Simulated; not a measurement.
# TiSi4Mo: a closer look at a trial structure, part 2 of 3

This session takes a relaxed cell of TiSi4Mo and sets out to see whether it has a gap, which orbitals make up the states near it and how charge is shared, tighten the relaxation and test it by its phonons.

DFT PBE, scalar-relativistic, plane waves, PAW. Earlier steps stand in the parts before.

## 3. A stricter relaxation, on the response runs' mesh and smearing

input.yaml

```yaml
crystal:
  lattice:
    - [3.2043809793, 0.0, 0.0]
    - [0.0, 3.2043809793, 0.0]
    - [0.0, 0.0, 8.1209861514]
  atoms:
    - { symbol: Ti, position: [0.0, 0.0, 0.0] }
    - { symbol: Si, position: [0.0, 0.0, 0.3363212888] }
    - { symbol: Si, position: [0.5, 0.5, 0.8266881374] }
    - { symbol: Si, position: [0.0, 0.0, 0.6636787112] }
    - { symbol: Si, position: [0.5, 0.5, 0.1733118626] }
    - { symbol: Mo, position: [0.5, 0.5, 0.5] }
basis:
  ecutwfc: 420
kpoints:
  mp_grid: { grid: [12, 12, 6] }
hamiltonian:
  xc: pbe
scf:
  occupations: { method: fermi_dirac, width: 0.15 }
output:
  forces: true
  stress: true
  eigenvalues: true
relax:
  adjacent_minimum: "off"
  f_tol: 0.001
  max_steps: 60
  cell: { stress_tol: 0.01 }
```

Run with:

```bash
dft run input.yaml --threads 1 --pin off --max-ram 2560MiB --backend cpu --events-out ev --progress --plain --runs-dir out
```

The log of the run:

```text
Warning: RAYON_NUM_THREADS=1 ignored (pool sized by the plan → 1); use --threads N
band count auto-derived: 28 (N_el = 42.0; filled up to band 21; 27 by the electrons, moments and atoms)
[... 10 set-up lines as earlier in the session ...]
Crystal: 6 atoms, lattice volume = 83.387 Å³
Basis set: ecut = 420 eV, 1643 PW (Γ), exchange–correlation on 48×48×120 points (8 copies of the dense FFT grid, shifted against one another)
Bands: 28, of which v1, the nominal top of the filled ones, is band 21 counted from 1 (20 counted from 0)
[... 2 set-up lines as earlier in the session ...]
k-points: 112 of 864
[... 10 set-up lines as earlier in the session ...]
SCF iter   1: F=—  HF=-10001.710160 eV  |F-HF|=—  |Δ(HF+E_count)|=         —  Δρ=8.09e-3  dr2=3.59e-1  ethr=1.77e-3  ⟨swp⟩=6.1  Hψ=13991  notcnv=0
preconditioner: auto → Kerker (q_TF=auto, 2.434 Å⁻¹)  [metal: Δε(μ)=0.018 eV  Ē_g=6.870 eV  σ=0.150 eV  W_gap=0.03  n_scr=18 (ndim 8)  ℏωp=20.7 eV  f_vac=0.000  D(μ)=2.14/eV (n_scr^D=16)]
SCF iter   2: F=—  HF=-10001.693023 eV  |F-HF|=—  |Δ(HF+E_count)|=   1.71e-2  Δρ=4.69e-3  dr2=1.41e-1  ethr=8.54e-4  ⟨swp⟩=1.0  Hψ=4033  notcnv=0
SCF iter   3: F=—  HF=-10001.681415 eV  |F-HF|=—  |Δ(HF+E_count)|=   1.16e-2  Δρ=7.53e-4  dr2=5.95e-4  ethr=3.36e-4  ⟨swp⟩=1.3  Hψ=3189  notcnv=0
SCF iter   4: F=—  HF=-10001.681438 eV  |F-HF|=—  |Δ(HF+E_count)|=   2.27e-5  Δρ=1.87e-4  dr2=7.53e-5  ethr=1.42e-6  ⟨swp⟩=2.0  Hψ=4316  notcnv=0
SCF iter   5: F=—  HF=-10001.681435 eV  |F-HF|=—  |Δ(HF+E_count)|=   3.50e-6  Δρ=4.93e-5  dr2=2.28e-6  ethr=1.79e-7  ⟨swp⟩=1.3  Hψ=3170  notcnv=0
SCF iter   6: F=—  HF=-10001.681434 eV  |F-HF|=—  |Δ(HF+E_count)|=   4.60e-7  Δρ=1.11e-5  dr2=1.76e-7  ethr=5.42e-9  ⟨swp⟩=2.2  Hψ=4733  notcnv=0
SCF iter   7: F=-10001.681434 eV  HF=-10001.681434 eV  |F-HF|=6.10e-9  |Δ(HF+E_count)|=   2.42e-8  Δρ=2.57e-6  dr2=7.21e-9  ethr=2.38e-10  ⟨swp⟩=5.8  Hψ=12157  notcnv=0
SCF 1 converged in 7 iterations: F = -10001.681434 eV  dr2 = 7.21e-9
relax step   1: F+E_penalty+E_count = -10001.68143414 eV  Δ(F+E_penalty+E_count) = +0.000e0 eV  max|allowed force component| = 1.007e-2 eV/Å  Δτ_max = 0.0000 Å  P = +0.140 GPa  Ω = 83.387 Å³  (7 SCF iters, dr2 threshold 1.00e-7 eV, accepted)
Crystal: 6 atoms, lattice volume = 83.477 Å³
Initial density: handed on by an earlier stage of this run
Initial wavefunctions: those handed on with the density
iter 1 solved again at ethr=7.10e-8 eV; its pass at ethr=3.10e-3 eV (dr2=2.98e-5 eV) is discarded
SCF iter   1: F=—  HF=-10001.681516 eV  |F-HF|=—  |Δ(HF+E_count)|=         —  Δρ=1.55e-4  dr2=3.66e-5  ethr=7.10e-8  ⟨swp⟩=2.2  Hψ=14835  notcnv=0
preconditioner: auto → Kerker (q_TF=auto, 2.433 Å⁻¹)  [metal: Δε(μ)=0.012 eV  Ē_g=6.823 eV  σ=0.150 eV  W_gap=0.02  n_scr=18 (ndim 8)  ℏωp=20.7 eV  f_vac=0.000  D(μ)=2.20/eV (n_scr^D=16)]
SCF iter   2: F=—  HF=-10001.681512 eV  |F-HF|=—  |Δ(HF+E_count)|=   3.83e-6  Δρ=8.88e-5  dr2=1.33e-5  ethr=7.10e-8  ⟨swp⟩=1.0  Hψ=3136  notcnv=0
SCF iter   3: F=—  HF=-10001.681509 eV  |F-HF|=—  |Δ(HF+E_count)|=   2.61e-6  Δρ=1.08e-5  dr2=2.56e-7  ethr=3.18e-8  ⟨swp⟩=2.5  Hψ=4399  notcnv=0
iter 4 did not close the SCF: its close was put off for the readings that it lacked (scf_convergence_deferred on its scf_iter line)
SCF iter   4: F=-10001.681509 eV  HF=-10001.681509 eV  |F-HF|=3.37e-9  |Δ(HF+E_count)|=   4.70e-8  Δρ=2.96e-6  dr2=6.45e-9  ethr=6.09e-10  ⟨swp⟩=2.3  Hψ=4305  notcnv=0
iter 5 did not close the SCF: its close was put off for the readings that it lacked (scf_convergence_deferred on its scf_iter line)
SCF iter   5: F=-10001.681509 eV  HF=-10001.681509 eV  |F-HF|=1.44e-10  |Δ(HF+E_count)|=  4.60e-10  Δρ=5.23e-7  dr2=2.27e-10  ethr=1.54e-11  ⟨swp⟩=2.2  Hψ=4461  notcnv=0
SCF iter   6: F=-10001.681509 eV  HF=-10001.681509 eV  |F-HF|=9.09e-12  |Δ(HF+E_count)|=  3.27e-11  Δρ=1.17e-7  dr2=1.29e-11  ethr=1.00e-12  ⟨swp⟩=1.0  Hψ=8310  notcnv=0
SCF 2 converged in 6 iterations: F = -10001.681509 eV  dr2 = 1.29e-11
relax step   2: F+E_penalty+E_count = -10001.68150930 eV  Δ(F+E_penalty+E_count) = -7.516e-5 eV  max|allowed force component| = 7.028e-3 eV/Å  Δτ_max = 0.0010 Å  P = -0.040 GPa  Ω = 83.477 Å³  energy of the carried Pulay correction = -1.872e-5 eV  (6 SCF iters, dr2 threshold 1.31e-7 eV, accepted)
Crystal: 6 atoms, lattice volume = 83.457 Å³
iter 1 solved again at ethr=4.85e-8 eV; its pass at ethr=3.10e-3 eV (dr2=2.04e-5 eV) is discarded
SCF iter   1: F=—  HF=-10001.681527 eV  |F-HF|=—  |Δ(HF+E_count)|=         —  Δρ=7.16e-5  dr2=2.03e-5  ethr=4.85e-8  ⟨swp⟩=2.2  Hψ=14458  notcnv=0
preconditioner: auto → Kerker (q_TF=auto, 2.433 Å⁻¹)  [metal: Δε(μ)=0.012 eV  Ē_g=6.824 eV  σ=0.150 eV  W_gap=0.02  n_scr=18 (ndim 8)  ℏωp=20.7 eV  f_vac=0.000  D(μ)=2.20/eV (n_scr^D=16)]
SCF iter   2: F=—  HF=-10001.681530 eV  |F-HF|=—  |Δ(HF+E_count)|=   3.51e-6  Δρ=3.59e-5  dr2=5.99e-6  ethr=4.84e-8  ⟨swp⟩=1.0  Hψ=3136  notcnv=0
SCF iter   3: F=—  HF=-10001.681525 eV  |F-HF|=—  |Δ(HF+E_count)|=   5.60e-6  Δρ=4.17e-6  dr2=5.12e-8  ethr=1.43e-8  ⟨swp⟩=1.1  Hψ=3151  notcnv=0
iter 4 did not close the SCF: its close was put off for the readings that it lacked (scf_convergence_deferred on its scf_iter line)
SCF iter   4: F=-10001.681525 eV  HF=-10001.681525 eV  |F-HF|=9.88e-10  |Δ(HF+E_count)|=   1.15e-8  Δρ=1.28e-6  dr2=1.74e-9  ethr=1.22e-10  ⟨swp⟩=2.1  Hψ=3945  notcnv=0
iter 5 did not close the SCF: its close was put off for the readings that it lacked (scf_convergence_deferred on its scf_iter line)
SCF iter   5: F=-10001.681525 eV  HF=-10001.681525 eV  |F-HF|=6.91e-11  |Δ(HF+E_count)|=  2.60e-10  Δρ=2.69e-7  dr2=9.79e-11  ethr=4.14e-12  ⟨swp⟩=2.1  Hψ=4892  notcnv=0
SCF iter   6: F=-10001.681525 eV  HF=-10001.681525 eV  |F-HF|=5.46e-12  |Δ(HF+E_count)|=  9.09e-12  Δρ=5.61e-8  dr2=4.36e-12  ethr=1.00e-12  ⟨swp⟩=1.1  Hψ=6786  notcnv=0
SCF 3 converged in 6 iterations: F = -10001.681525 eV  dr2 = 4.36e-12
relax step   3: F+E_penalty+E_count = -10001.68152455 eV  Δ(F+E_penalty+E_count) = -1.525e-5 eV  max|allowed force component| = 2.913e-3 eV/Å  Δτ_max = 0.0003 Å  P = -0.005 GPa  Ω = 83.457 Å³  energy of the carried Pulay correction = -1.459e-5 eV  (6 SCF iters, dr2 threshold 1.28e-8 eV, accepted)
Crystal: 6 atoms, lattice volume = 83.454 Å³
iter 1 solved again at ethr=1.73e-8 eV; its pass at ethr=3.10e-3 eV (dr2=7.28e-6 eV) is discarded
SCF iter   1: F=—  HF=-10001.681526 eV  |F-HF|=—  |Δ(HF+E_count)|=         —  Δρ=3.91e-5  dr2=7.23e-6  ethr=1.73e-8  ⟨swp⟩=1.0  Hψ=12429  notcnv=0
preconditioner: auto → Kerker (q_TF=auto, 2.433 Å⁻¹)  [metal: Δε(μ)=0.012 eV  Ē_g=6.825 eV  σ=0.150 eV  W_gap=0.02  n_scr=18 (ndim 8)  ℏωp=20.7 eV  f_vac=0.000  D(μ)=2.20/eV (n_scr^D=16)]
SCF iter   2: F=—  HF=-10001.681525 eV  |F-HF|=—  |Δ(HF+E_count)|=   1.30e-6  Δρ=2.01e-5  dr2=2.32e-6  ethr=1.72e-8  ⟨swp⟩=1.0  Hψ=3136  notcnv=0
SCF iter   3: F=—  HF=-10001.681526 eV  |F-HF|=—  |Δ(HF+E_count)|=   1.19e-6  Δρ=2.09e-6  dr2=1.45e-8  ethr=5.52e-9  ⟨swp⟩=1.1  Hψ=3148  notcnv=0
iter 4 did not close the SCF: its close was put off for the readings that it lacked (scf_convergence_deferred on its scf_iter line)
SCF iter   4: F=-10001.681526 eV  HF=-10001.681526 eV  |F-HF|=2.31e-10  |Δ(HF+E_count)|=  2.89e-10  Δρ=5.20e-7  dr2=3.51e-10  ethr=3.45e-11  ⟨swp⟩=2.1  Hψ=4077  notcnv=0
iter 5 did not close the SCF: its close was put off for the readings that it lacked (scf_convergence_deferred on its scf_iter line)
SCF iter   5: F=-10001.681526 eV  HF=-10001.681526 eV  |F-HF|=2.36e-11  |Δ(HF+E_count)|=  3.82e-11  Δρ=1.18e-7  dr2=3.37e-11  ethr=1.00e-12  ⟨swp⟩=2.3  Hψ=4284  notcnv=0
SCF iter   6: F=-10001.681526 eV  HF=-10001.681526 eV  |F-HF|=1.82e-12  |Δ(HF+E_count)|=  1.82e-12  Δρ=1.98e-8  dr2=3.98e-13  ethr=1.00e-12  ⟨swp⟩=2.0  Hψ=8818  notcnv=0
SCF 4 converged in 6 iterations: F = -10001.681526 eV  dr2 = 3.98e-13
relax step   4: F+E_penalty+E_count = -10001.68152619 eV  Δ(F+E_penalty+E_count) = -1.641e-6 eV  max|allowed force component| = 1.031e-3 eV/Å  Δτ_max = 0.0002 Å  P = +0.001 GPa  Ω = 83.454 Å³  energy of the carried Pulay correction = -1.385e-5 eV  (6 SCF iters, dr2 threshold 5.30e-10 eV, accepted)
iter 1 solved again at ethr=2.49e-9 eV; its pass at ethr=3.10e-3 eV (dr2=1.04e-6 eV) is discarded
SCF iter   1: F=—  HF=-10001.681525 eV  |F-HF|=—  |Δ(HF+E_count)|=         —  Δρ=1.56e-5  dr2=1.04e-6  ethr=2.49e-9  ⟨swp⟩=1.0  Hψ=12434  notcnv=0
preconditioner: auto → Kerker (q_TF=auto, 2.433 Å⁻¹)  [metal: Δε(μ)=0.011 eV  Ē_g=6.825 eV  σ=0.150 eV  W_gap=0.02  n_scr=18 (ndim 8)  ℏωp=20.7 eV  f_vac=0.000  D(μ)=2.20/eV (n_scr^D=16)]
SCF iter   2: F=—  HF=-10001.681526 eV  |F-HF|=—  |Δ(HF+E_count)|=   8.50e-7  Δρ=8.16e-6  dr2=3.38e-7  ethr=2.48e-9  ⟨swp⟩=1.0  Hψ=3136  notcnv=0
SCF iter   3: F=—  HF=-10001.681526 eV  |F-HF|=—  |Δ(HF+E_count)|=   2.26e-8  Δρ=1.03e-6  dr2=2.17e-9  ethr=8.05e-10  ⟨swp⟩=1.2  Hψ=3167  notcnv=0
SCF iter   4: F=—  HF=-10001.681526 eV  |F-HF|=—  |Δ(HF+E_count)|=  5.09e-11  Δρ=3.05e-7  dr2=1.21e-10  ethr=5.18e-12  ⟨swp⟩=2.0  Hψ=4242  notcnv=0
iter 5 did not close the SCF: its close was put off for the readings that it lacked (scf_convergence_deferred on its scf_iter line)
SCF iter   5: F=-10001.681526 eV  HF=-10001.681526 eV  |F-HF|=9.09e-12  |Δ(HF+E_count)|=  1.64e-11  Δρ=7.31e-8  dr2=1.28e-11  ethr=1.00e-12  ⟨swp⟩=1.0  Hψ=3136  notcnv=0
SCF iter   6: F=-10001.681526 eV  HF=-10001.681526 eV  |F-HF|=3.64e-12  |Δ(HF+E_count)|=  3.64e-12  Δρ=2.26e-8  dr2=4.66e-13  ethr=1.00e-12  ⟨swp⟩=2.3  Hψ=9031  notcnv=0
SCF 5 converged in 6 iterations: F = -10001.681526 eV  dr2 = 4.66e-13
relax step   5: F+E_penalty+E_count = -10001.68152626 eV  Δ(F+E_penalty+E_count) = -7.156e-8 eV  max|allowed force component| = 7.168e-6 eV/Å  Δτ_max = 0.0001 Å  P = +0.000 GPa  Ω = 83.454 Å³  energy of the carried Pulay correction = -1.396e-5 eV  (6 SCF iters, dr2 threshold 6.65e-11 eV, accepted)
Initial wavefunctions: pseudopotential atomic-orbital guess (no wavefunctions were taken with the density)
iter 1 solved again at ethr=3.01e-7 eV; its pass at ethr=3.10e-3 eV (dr2=1.26e-4 eV) is discarded
SCF iter   1: F=—  HF=-10001.681537 eV  |F-HF|=—  |Δ(HF+E_count)|=         —  Δρ=1.90e-6  dr2=1.43e-9  ethr=3.01e-7  ⟨swp⟩=3.0  Hψ=21376  notcnv=0
eigensolver tolerance schedule: the retry pair's looser diagonalisation over-reported the residual by 88452.27 of it (diagonalisation noise at an unbounded share of the residual, at the tolerance the schedule requests for it); recorded, not acted on — ethr = c·dr2/N_el stays at c = 1.0e-1
SCF iter   2: F=—  HF=-10001.681538 eV  |F-HF|=—  |Δ(HF+E_count)|=   8.78e-7  Δρ=9.13e-7  dr2=2.99e-10  ethr=3.40e-12  ⟨swp⟩=3.2  Hψ=7412  notcnv=0
SCF iter   3: F=—  HF=-10001.681538 eV  |F-HF|=—  |Δ(HF+E_count)|=  9.46e-11  Δρ=6.18e-7  dr2=1.20e-10  ethr=1.00e-12  ⟨swp⟩=1.0  Hψ=3136  notcnv=0
iter 4 did not close the SCF: its close was put off for the readings that it lacked (scf_convergence_deferred on its scf_iter line)
SCF iter   4: F=-10001.681538 eV  HF=-10001.681538 eV  |F-HF|=7.28e-12  |Δ(HF+E_count)|=  9.28e-11  Δρ=3.56e-8  dr2=6.80e-13  ethr=1.00e-12  ⟨swp⟩=1.0  Hψ=3136  notcnv=0
iter 5 did not close the SCF: its close was put off for the readings that it lacked (scf_convergence_deferred on its scf_iter line)
SCF iter   5: F=-10001.681538 eV  HF=-10001.681538 eV  |F-HF|=1.82e-12  |Δ(HF+E_count)|=  1.82e-12  Δρ=9.02e-9  dr2=6.22e-14  ethr=1.00e-12  ⟨swp⟩=1.0  Hψ=3136  notcnv=0
iter 6 did not close the SCF: its close was put off for the readings that it lacked (scf_convergence_deferred on its scf_iter line)
SCF iter   6: F=-10001.681538 eV  HF=-10001.681538 eV  |F-HF|=0.00e0  |Δ(HF+E_count)|=  1.82e-12  Δρ=3.25e-9  dr2=5.65e-15  ethr=1.00e-12  ⟨swp⟩=1.0  Hψ=3136  notcnv=0
iter 7 did not close the SCF: its close was put off for the readings that it lacked (scf_convergence_deferred on its scf_iter line)
SCF iter   7: F=-10001.681538 eV  HF=-10001.681538 eV  |F-HF|=1.82e-12  |Δ(HF+E_count)|=  1.82e-12  Δρ=1.65e-9  dr2=1.58e-15  ethr=1.00e-12  ⟨swp⟩=1.0  Hψ=3136  notcnv=0
SCF iter   8: F=-10001.681538 eV  HF=-10001.681538 eV  |F-HF|=1.82e-12  |Δ(HF+E_count)|=  1.82e-12  Δρ=5.87e-10  dr2=1.91e-16  ethr=1.00e-12  ⟨swp⟩=1.9  Hψ=7233  notcnv=0
SCF 6 converged in 8 iterations: F = -10001.681538 eV  dr2 = 1.91e-16
relax step   6: F+E_penalty+E_count = -10001.68153778 eV  Δ(F+E_penalty+E_count) = -1.152e-5 eV  max|allowed force component| = 6.906e-6 eV/Å  Δτ_max = 0.0000 Å  P = +0.000 GPa  Ω = 83.454 Å³  stress off target by 5.52e-4 GPa  SCF on the basis re-selected at this cell (its energy is not comparable with the rows above)  (8 SCF iters)
basis re-selected at this cell: Δ(F+E_penalty+E_count) = -1.152e-5 eV, ΔP = +0.000 GPa vs the last step (what re-selecting the basis moved, of the pressure what is left beyond the Pulay correction that the steps carried, after the strain that the cell walked since its last selection, with what the two solves' SCF thresholds leave and, on support functions, any second-order correction that the steps lacked; it is no measure of the basis error at this ecutwfc). This SCF's stress stands 5.52e-4 GPa from its target on what of the cell is left free (relax.cell.stress_tol is 1.00e-2 GPa) and its largest allowed force component is 6.91e-6 eV/Å (relax.f_tol is 1.00e-3 eV/Å): within both
SCF converged after 8 iterations
Free energy (F): -10001.681538 eV
Harris-Foulkes:  -10001.681538 eV  (|F-HF|=1.82e-12)
Internal energy: -10001.516375 eV  (E = F + TS)
E sigma→0 (E₀):  -10001.598957 eV
Entropy (-TS):   -0.165162 eV (-27.527 meV/atom)
Fermi energy:    13.785778 eV
--- Per-component energies (eV) ---
  E_band       = -167.865374
  E_kinetic    = 888.024758
  E_local      = -2214.549975  (includes V_loc(G=0)·N_el)
  E_nonlocal   = 250.683838
  E_hartree    = 890.218217
  E_xc         = -509.130994
  E_vxc        = -548.111881  (∫ρ·V_xc dr)
  E_paw        = -6299.386077  (= ΣΔE_a)
  E_vpaw       = -324.348735  (= ΣTr[D̂ρ^β])
  E_aug_tail   = 0.000187  (compensation charges beyond the density's cutoff)
  E_ewald      = -3007.376329
  E_smearing   = -0.165162  (= −TS)
  E_closure    = 0.000000  (closes the sum)
  Σ components = -10001.681538   (vs F -10001.681538, Δ=0.00e0)
--- Forces (eV/Å), atoms counted from 1 ---
  atom   1  Ti    -0.00000000     0.00000000     0.00000000
  atom   2  Si    -0.00000000     0.00000000     0.00000397
  atom   3  Si    -0.00000000    -0.00000000     0.00000691
  atom   4  Si     0.00000000    -0.00000000    -0.00000397
  atom   5  Si     0.00000000     0.00000000    -0.00000691
  atom   6  Mo     0.00000000     0.00000000     0.00000000
  max |Σ_I F_I| component: 2.54e-21 eV/Å
--- Stress (GPa, compression-positive) ---
        0.000552       0.000000      -0.000000
        0.000000       0.000552      -0.000000
       -0.000000      -0.000000      -0.000270
  P = ⅓ Tr σ = 0.0003 GPa (0.003 kbar)
--- Band table (eV; the first three rows and the last of 112) ---
  k-point 0: bands = ["-46.7117", "-42.3853", "-20.8701", "-20.7571", "-20.7571", "-18.7193", "-18.6135", "-18.6135", "1.0828", "2.6000", "4.6440", "8.4990", "10.3433", "10.9082", "12.0425", "12.0425", "12.7350", "13.0573", "13.8972", "13.8972", "14.5249", "14.5249", "14.5924", "16.0587", "17.2275", "17.5841", "17.8943", "18.0534"]
  k-point 1: bands = ["-46.7117", "-42.3853", "-20.8701", "-20.7571", "-20.7571", "-18.7193", "-18.6135", "-18.6135", "1.1426", "2.4194", "4.9061", "8.0765", "10.7380", "10.9112", "12.0691", "12.0691", "12.7728", "13.0436", "13.6561", "13.6561", "14.5927", "14.8601", "14.8601", "16.0581", "16.7551", "17.5105", "17.5556", "17.5556"]
  k-point 2: bands = ["-46.7117", "-42.3853", "-20.8701", "-20.7571", "-20.7571", "-18.7193", "-18.6135", "-18.6135", "1.3111", "2.0611", "5.4997", "7.3031", "10.9171", "11.3674", "12.1305", "12.1305", "12.8577", "13.0166", "13.3621", "13.3621", "14.5932", "15.4514", "15.4514", "16.0570", "16.2622", "16.6082", "16.8379", "16.8379"]
  k-point 111: bands = ["-46.6774", "-42.3584", "-20.9642", "-20.9642", "-20.8131", "-18.7527", "-18.7527", "-18.6791", "5.3409", "6.5995", "8.0442", "8.0442", "8.0734", "8.4960", "8.5665", "8.5665", "11.3666", "11.7616", "12.1389", "12.1389", "12.8300", "12.8300", "14.2273", "14.9086", "16.3815", "17.1617", "17.8559", "17.8559"]
--- Relaxed structure (5 steps of the walk, 5 accepted, 1 SCFs on fresh bases) ---
  F+E_penalty+E_count = -10001.68153778 eV   max|allowed force component| = 6.906e-6 eV/Å   (the final SCF, on the basis selected at the relaxed cell)
  cell:  # Å, volume = 83.4543 Å³
    - [3.206610947788448, -1.6774615040298363e-34, -1.2095380318530923e-33]
    - [-1.6774615040298363e-34, 3.206610947788448, 9.711619233856946e-35]
    - [-3.065378826588947e-33, 2.46125307244368e-34, 8.11625974181249]
  atoms:
    - { symbol: Ti, position: [2.1261848931511292e-34, -1.124975265365968e-37, -5.562759211508013e-22] }
    - { symbol: Si, position: [-1.2359750595490988e-34, -4.353165157285723e-37, 0.33620590238146875] }
    - { symbol: Si, position: [0.5, 0.5, 0.8268705114396967] }
    - { symbol: Si, position: [-1.27353945101871e-34, -4.3531651572857766e-37, 0.6637940976185317] }
    - { symbol: Si, position: [0.5, 0.5, 0.17312948856030363] }
    - { symbol: Mo, position: [0.5, 0.5, 0.5000000000000001] }
```

It took 1.7 min on 1 thread of Intel Xeon Platinum 8375C at 2.90GHz (Ice Lake), shared host; peak memory 0.58 GiB.

Relaxation path:

| step | energy from step 1 (eV/cell) | largest force component (eV/Å) | pressure (GPa) | volume (Å³) |
| --- | --- | --- | --- | --- |
| 1 | 0.0000 | 0.0101 | 0.14 | 83.39 |
| 2 | -0.0001 | 0.0070 | -0.04 | 83.48 |
| 3 | -0.0001 | 0.0029 | -0.01 | 83.46 |
| 4 | -0.0001 | 0.0010 | 0.00 | 83.45 |
| 5 | -0.0001 | 0.0000 | 0.00 | 83.45 |
| 6 | -0.0001 | 0.0000 | 0.00 | 83.45 |

Step 1 is the start. Step 6 repeats the geometry before it on a plane-wave basis chosen anew for that cell, so its energy need not be comparable with the rows above.

|  | before | after | change |
| --- | --- | --- | --- |
| a (Å) | 3.204 | 3.207 | +0.1 % |
| b (Å) | 3.204 | 3.207 | +0.1 % |
| c (Å) | 8.121 | 8.116 | -0.1 % |
| volume (Å³/atom) | 13.90 | 13.91 | +0.1 % |
| shortest distance (Å) | 2.624 | 2.625 | 0.0 % |
| space group (0.01 Å) | P4/mmm | P4/mmm | same |

Forces and stress were held to the start's 16 operations: a distortion of lower symmetry was not tested.

## 4. Changing settings: hubbard.sites [{species: Mo, l: d, u_eff: 8.0}], hubbard.double_counting fll, dr2_threshold 1.0e-08

input.yaml

```yaml
crystal:
  lattice:
    - [3.2066109478, 0.0, 0.0]
    - [0.0, 3.2066109478, 0.0]
    - [0.0, 0.0, 8.1162597418]
  atoms:
    - { symbol: Ti, position: [0.0, 0.0, 0.0] }
    - { symbol: Si, position: [0.0, 0.0, 0.3362059024] }
    - { symbol: Si, position: [0.5, 0.5, 0.8268705114] }
    - { symbol: Si, position: [0.0, 0.0, 0.6637940976] }
    - { symbol: Si, position: [0.5, 0.5, 0.1731294886] }
    - { symbol: Mo, position: [0.5, 0.5, 0.5] }
basis:
  ecutwfc: 420
kpoints:
  mp_grid: { grid: [12, 12, 6] }
hamiltonian:
  xc: pbe
  hubbard: { sites: [{ species: Mo, l: d, u_eff: 8.0 }], double_counting: fll }
scf:
  occupations: { method: fermi_dirac, width: 0.15 }
  convergence: { dr2_threshold: 1.0e-08 }
output:
  forces: true
  eigenvalues: true
  stress: true
```

Run with:

```bash
dft run input.yaml --threads 1 --pin off --max-ram 2560MiB --backend cpu --events-out ev --progress --plain --runs-dir out
```

The log of the run, cut to the lines that bear on the results:

```text
Warning: output.stress: scf.convergence.dr2_threshold = 1e-8 eV is looser than the 6e-10 eV advised for a printed stress (1e-10 eV for each atom of the cell: 6). What an SCF threshold leaves in a stress goes as its square root, and in the free energy as the threshold itself, and one [...]
Warning: RAYON_NUM_THREADS=1 ignored (pool sized by the plan → 1); use --threads N
[...]
--- Forces (eV/Å), atoms counted from 1 ---
  atom   1  Ti     0.00000000     0.00000000     0.00000000
  atom   2  Si     0.00000000     0.00000000     0.66492146
  atom   3  Si     0.00000000     0.00000000    -0.04257954
  atom   4  Si     0.00000000     0.00000000    -0.66492146
  atom   5  Si     0.00000000     0.00000000     0.04257954
  atom   6  Mo     0.00000000    -0.00000000     0.00000000
[...]
--- Stress (GPa, compression-positive) ---
       -0.445727       0.000000       0.000000
        0.000000      -0.445727       0.000000
        0.000000       0.000000      -0.431541
  P = ⅓ Tr σ = -0.4410 GPa (-4.410 kbar)
--- Band table (eV; the first three rows and the last of 112) ---
[...]
Occupation matrices written to <dir>
```

It took 33 s on 1 thread of Intel Xeon Platinum 8375C at 2.90GHz (Ice Lake), shared host; peak memory 0.76 GiB.

```csv
run,ending,energy change,pressure (GPa),gap (eV),force (eV/Å),cycles,time
step 3,converged,0,0.0,0.00,0.00,39,1.7 min
variant,converged,+1.61 eV/atom (U changed: no physical gain or loss),-0.4,0.00,0.66,15,33 s
```

Changing the Hubbard U and convergence setting moves the energy by +1.61 eV/atom, and the pressure goes from 0.0 to -0.4 GPa and the largest force goes from 0.00 to 0.66 eV/Å. The U term adds an energy of its own, so the shift says nothing about which run is better.

(Continued in part 3 of 3.)
